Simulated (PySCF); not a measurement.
# One shape, several levels: PI3 (phosphorus triiodide)

Aim: a comparison of 6 runs (HF/STO-3G, B2PLYP/def2-SVP, BHLYP/def2-SVP, wB97M-V/def2-SVP, wB97X/def2-SVP, SCS-MP2/def2-SVP) of PI3 (phosphorus triiodide). The job is set up through a Python script.

The results are computed with PySCF 2.14.0.

1 further run of the same task is left out (set aside as unsound or not needed).

## 1. The molecule

The species is PI3 (4 atoms), meant as a singlet with charge 0. As SMILES, `IP(I)I`. The P2–I4 distance was set to 3.173 Å, away from the relaxed value.

Bond lengths: I1–P2 2.441 Å, P2–I3 2.441 Å. Angles: I1–P2–I3 103.0°. A long bond or contact: P2–I4 3.173 Å.

## 2. A single-point energy at HF/STO-3G (run 1)

The input, input.py:

```python
from pyscf import gto, scf

mol = gto.M(
    atom='''
I      2.194858    -0.552866     4.363952
P      2.130022    -1.131179    -0.212322
I     -0.584343    -4.822041    -0.753691
I     -1.338965     3.381778    -2.094743
''',
    spin=0,
    verbose=3,
    max_memory=1860,
    unit='bohr',
    basis='sto-3g',
)

hf = scf.RHF(mol)
hf.conv_tol = 1e-10
hf.kernel()
if not hf.converged:
    hf = hf.newton().run(hf.mo_coeff, hf.mo_occ)

energy = hf.e_tot
print(f'total energy: {energy:.8f} hartree')
```

Launch:

```sh
OMP_NUM_THREADS=1 python input.py
```

Output:

```text
converged SCF energy = -20888.9854480815
total energy: -20888.98544808 hartree
```

Wall time 4.2 s (1 thread of Intel Xeon at 2.70GHz, shared host); peak memory 0.16 GiB.

## 3. A single-point energy at B2PLYP/def2-SVP (core potential) (run 2)

The input, input.py:

```python
from pyscf import gto, dft, mp

system = gto.M(
    atom='I 1.161469 -0.292564 2.309304; P 1.127159 -0.598594 -0.112356; I -0.309221 -2.551714 -0.398836; I -0.708550 1.789560 -1.108490',
    spin=0,
    charge=0,
    max_memory=1860,
    basis='def2-svp',
    ecp={'I': 'def2-svp'},
    verbose=3,
)

ks = dft.RKS(system)
ks.xc = '0.53*HF + 0.47*B88, 0.73*LYP'
ks.conv_tol = 1e-10
ks.grids.level = 5
ks.kernel()
if not ks.converged:
    ks = ks.newton().run(ks.mo_coeff, ks.mo_occ)

pt = mp.MP2(ks, frozen=17).run()
e_tot = ks.e_tot + 0.27 * pt.e_corr
print('PT2 part  %.8f' % (0.27 * pt.e_corr))
print(f'total energy: {e_tot:.8f} hartree')
```

Launch:

```sh
OMP_NUM_THREADS=1 python input.py
```

Output:

```text
converged SCF energy = -1233.22714059748
E(RMP2) = -1233.83409919643  E_corr = -0.606958598956235
E(SCS-RMP2) = -1233.8009647699  E_corr = -0.573824172419396
PT2 part  -0.16387882
total energy: -1233.39101942 hartree
```

It took 37 s on 1 thread of Intel Xeon at 2.70GHz, shared host; peak memory 0.52 GiB.

Runs 3 to 5 aren't shown in full; the table further down has their settings and results.

## 4. A single-point energy at SCS-MP2/def2-SVP (core potential) (run 6)

The input, job.py:

```python
from pyscf import gto, mp

system = gto.M(
    atom=[
    ('I', (1.161469, -0.292564, 2.309304)),
    ('P', (1.127159, -0.598594, -0.112356)),
    ('I', (-0.309221, -2.551714, -0.398836)),
    ('I', (-0.708550, 1.789560, -1.108490)),
],
    basis='def2-svp',
    verbose=3,
    max_memory=1860,
    ecp={'I': 'def2-svp'},
)

mf = system.RHF()
mf.conv_tol = 1e-10
mf.kernel()
if not mf.converged:
    mf = mf.newton().run(mf.mo_coeff, mf.mo_occ)

pt = mp.MP2(mf, frozen=17).run()
e_tot = mf.e_tot + 1.2 * pt.e_corr_os + pt.e_corr_ss / 3
print('E(%s) = %.9f' % ('SCS-MP2', e_tot))
```

Launch:

```sh
OMP_NUM_THREADS=1 python job.py
```

Output:

```text
converged SCF energy = -1230.58582934528
E(RMP2) = -1231.06472408004  E_corr = -0.47889473476071
E(SCS-RMP2) = -1231.03800632814  E_corr = -0.452176982860269
E(SCS-MP2) = -1231.038006328
```

Run time: 5.4 s. Hardware: 1 thread of Intel Xeon at 2.70GHz, shared host; peak memory 0.27 GiB.

## 5. The series

| run | level | core potential | frozen core orbitals | energy (Eh) | dipole moment (D) of the reference | HOMO energy (eV) | LUMO energy (eV) | wall time |
| --- | --- | --- | --- | --- | --- | --- | --- | --- |
| 1 | HF/STO-3G | – | – | -20888.985448 | 3.11 | -6.54 | 1.07 | 4.2 s |
| 2 | B2PLYP/def2-SVP (core potential) | def2-svp | 17 | -1233.391019 | 3.32 | -7.98 | -3.47 | 37 s |
| 3 | BHLYP/def2-SVP (core potential) | def2-svp | – | -1234.208894 | 3.32 | -8.05 | -3.74 | 43 s |
| 4 | wB97M-V/def2-SVP (core potential) | def2-svp | – | -1234.286219 | 3.32 | -9.17 | -2.78 | 2.8 min |
| 5 | wB97X/def2-SVP (core potential) | def2-svp | – | -1234.482739 | 3.18 | -9.25 | -2.78 | 55 s |
| 6 | SCS-MP2/def2-SVP (core potential) | def2-svp | 17 | -1231.038006 | 3.48 | -9.27 | -1.81 | 5.4 s |

## 6. What came out

| quantity | value |
| --- | --- |
| run 6: total energy | -1231.03801 Eh |
| run 6: dipole moment (Hartree–Fock density) | 3.48 D |
| run 6: HOMO energy (Hartree–Fock orbitals) | -9.27 eV |
| run 6: LUMO energy (Hartree–Fock orbitals) | -1.81 eV |
| run 6: HOMO–LUMO gap (Hartree–Fock orbitals) | 7.46 eV |
| run 6: correlation energy (17 core orbitals frozen) | -452.2 mEh |

In words: Over runs 1, 2, 3, 4, 5 the dipole moment (its size) runs from 3.11 D (HF/STO-3G) to 3.32 D (B2PLYP/def2-SVP). The two ends differ in method and basis and core potential. A double hybrid's value is that of its SCF part. Over runs 1, 2, 3, 4, 5 the HOMO–LUMO gap runs from 4.30 eV (BHLYP/def2-SVP) to 7.61 eV (HF/STO-3G). Totals of different functionals can't be ranked against each other. Some runs of one species differ in core potentials or relativity; totals across that change don't compare. In run 1 the basis is minimal, so the values are rough. In run 1 relativity is left out where basis or elements ask for it. All runs together took 5.2 min, the longest 2.8 min.
